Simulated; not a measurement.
# Li on a Mg(100) slab cut from the P6_3/mmc phase: a line through an energy map

Computed with an electronic-structure code (DFT PBE, scalar-relativistic, plane waves, PAW, unless a step's input says otherwise).

## Step 1: Starting point

Symmetry: Pm, No. 6, monoclinic system. The conventional cell has a = 5.138 Å, b = 6.420 Å, c = 19.164 Å, α = 90.00°, β = 90.00°, γ = 90.00°. Mg (site symmetry m) is surrounded by 8 Mg at 3.17 to 3.29 Å. Around Mg (site symmetry 1) lie 10 Mg at 3.17 to 3.22 Å. Mg (site symmetry 1) has 10 Mg at 3.13 to 3.29 Å as nearest neighbours. Mg (site symmetry m) has 1 Li at 2.68 Å as nearest neighbours. Mg (site symmetry m) has 8 Mg at 3.13 to 3.21 Å as nearest neighbours. Li (site symmetry m) is surrounded by 1 Mg at 2.68 Å.

Coordinates:

```cif
data_structure
_symmetry_space_group_name_H-M 'Pm'
_symmetry_Int_Tables_number 6
_cell_length_a 5.1379
_cell_length_b 6.4201
_cell_length_c 19.1645
_cell_angle_alpha 90.000
_cell_angle_beta 90.000
_cell_angle_gamma 90.000
_cell_volume 632.16
loop_
_atom_site_label
_atom_site_type_symbol
_atom_site_symmetry_multiplicity
_atom_site_Wyckoff_symbol
_atom_site_fract_x
_atom_site_fract_y
_atom_site_fract_z
_atom_site_occupancy
Mg1 Mg 1 a 0.25000 0.00000 0.79128 1
Mg2 Mg 1 b 0.25000 0.50000 0.79128 1
Mg3 Mg 2 c 0.75000 0.75000 0.74293 1
Mg4 Mg 2 c 0.25000 0.75000 0.64128 1
Mg5 Mg 1 a 0.75000 0.00000 0.60007 1
Mg6 Mg 1 b 0.75000 0.50000 0.60007 1
Li1 Li 1 a 0.62500 0.00000 0.46446 1
```

This is the start of the line's first point, built on a substrate relaxed beforehand with the same method.

## Step 2: What is varied

Atoms count from 1 in the order of the input.

Li is moved over the surface cell; relaxed at each place: the height of the adsorbate's atoms; substrate rigid; the origin of the map has the adsorbate above Mg7.

- position of Li9 along the first surface vector, from above Mg7: 8 values from 0.000 to 0.875, periodic
- position of Li9 along the second surface vector, from above Mg7: 8 values from 0.000 to 0.875, periodic

Relaxed at each point: the height of the adsorbate's atoms; substrate rigid. Points are written as (first, second).

The two vectors of the plane (Å): (3.210, 0.000, 0.000); (0.000, 5.138, 0.000).

## Step 3: Grid point (0/8, 1/8) of the map's two axes

input.yaml reads:

```yaml
crystal:
  lattice:
    - [6.4201385733, 0.0, 0.0]
    - [0.0, 5.1379129567, 0.0]
    - [0.0, 0.0, 19.1644777215]
  atoms:
    - { symbol: Mg, position: [0.0, 0.75, 0.2087194892] }
    - { symbol: Mg, position: [0.5, 0.75, 0.2087194892] }
    - { symbol: Mg, position: [0.25, 0.25, 0.2570728644] }
    - { symbol: Mg, position: [0.75, 0.25, 0.2570728644] }
    - { symbol: Mg, position: [0.25, 0.75, 0.3587181854] }
    - { symbol: Mg, position: [0.75, 0.75, 0.3587181854] }
    - { symbol: Mg, position: [0.0, 0.25, 0.3999314687] }
    - { symbol: Mg, position: [0.5, 0.25, 0.3999314687] }
    - { symbol: Li, position: [0.0, 0.375, 0.5355385002] }
basis:
  ecutwfc: 420
kpoints:
  mp_grid: { grid: [4, 5, 1] }
hamiltonian:
  xc: pbe
scf:
  occupations: { method: gaussian, width: 0.1 }
output:
  forces: true
  eigenvalues: true
relax:
  adjacent_minimum: "off"
  f_tol: 0.025
  max_steps: 16
  constraints: [{ sites: [0, 1, 2, 3, 4, 5, 6, 7] }, { sites: [8], fix: xy }]
efield:
  axis: 3
  dipole_correction: true
  ramp_width: 0.04
```

The run is started by

```bash
> dft run input.yaml --threads 4 --pin off --max-ram 12288MiB --backend cpu --events-out ev --progress --plain --runs-dir out
```

**Question.** How long does this run take on 4 threads of AMD EPYC 9R45 (Zen 5), shared host, and how much memory does it need?

About 4.1 s, with a peak of 1.1 GiB.
